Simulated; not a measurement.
This script makes the interaction energy of a dimer with the counterpoise correction of CH₄BN, SMILES BN=C with the program's Python interface.

The script, `dimer_ch4bn.py`:
```python
# -*- coding: utf-8 -*-
"""Binding of a CH4BN dimer at a trial geometry."""

import dft as az

SETTINGS = {
    "basis_set": "cc-pVDZ",
    "functional": "PBE",
}

FIRST = [
    ("B", (-0.9732, 0.2404, -0.6315)),
    ("N", (-0.1429, -0.7277, 0.0515)),
    ("C", (0.9177, -0.3879, 0.6313)),
    ("H", (-1.9401, -0.0603, -1.1783)),
    ("H", (-0.7289, 1.4244, -0.6805)),
    ("H", (1.5509, -1.1346, 1.1296)),
    ("H", (1.3168, 0.6457, 0.6777)),
]
SECOND = [
    ("B", (4.1891, 4.1616, 0.2053)),
    ("N", (2.9869, 3.3768, 0.0264)),
    ("C", (3.0318, 2.1993, -0.407)),
    ("H", (4.1603, 5.2463, 0.5885)),
    ("H", (5.3039, 3.7508, -0.0236)),
    ("H", (2.1109, 1.6196, -0.558)),
    ("H", (3.9574, 1.6583, -0.6903)),
]

def energy(atoms, ghosts=()):
    molecule = az.Crystal.molecule()
    for symbol, xyz in atoms:
        molecule = molecule.atom(symbol, xyz)
    calc = (
        molecule.calculation()
        .basis(gaussian=SETTINGS["basis_set"])
        .functional(SETTINGS["functional"])
    )
    deck = calc.input()
    if ghosts:
        deck = deck.set(az.key.basis.gaussian.ghost_atoms, [{"symbol": s, "position_ang": list(xyz)} for s, xyz in ghosts])
    return az.Session.from_dict(deck).plan().execute().report["free_energy_ev"]

# monomers in their own basis and in the basis of the dimer
both = energy(FIRST + SECOND)
alone = energy(FIRST) + energy(SECOND)
ghosted = energy(FIRST, SECOND) + energy(SECOND, FIRST)
print(f"dimer {both:.6f} eV")
print(f"interaction, uncorrected   {96.485332 * (both - alone):8.3f} kJ/mol")
print(f"interaction, counterpoise  {96.485332 * (both - ghosted):8.3f} kJ/mol")
print(f"basis-set superposition    {96.485332 * (alone - ghosted):8.3f} kJ/mol")
```

How large is the interaction at this pose, and how much of it is basis-set superposition?

Uncorrected it is 9.175 kJ/mol, with the counterpoise correction 10.351 kJ/mol; the difference, 1.176 kJ/mol, is the superposition error. In this basis both values are repulsive.

The output:

```console
$ python dimer_ch4bn.py
dimer -6525.117679 eV
interaction, uncorrected      9.175 kJ/mol
interaction, counterpoise    10.351 kJ/mol
basis-set superposition       1.176 kJ/mol
```

Reading the output:
- Total energies depend on the basis set; only differences at equal settings carry meaning.
- The dimer is a generated trial pose of unrelaxed monomers, not a minimum, so the figure is no binding energy, and the basis set is small.
- This level lacks the dispersion part of the attraction (electrostatics and induction are there), which can decide the sign where the interaction is weak.
- Wall time of the script: 11 s on 1 thread of Arm Neoverse V1, on a shared host, peak memory 0.21 GiB.
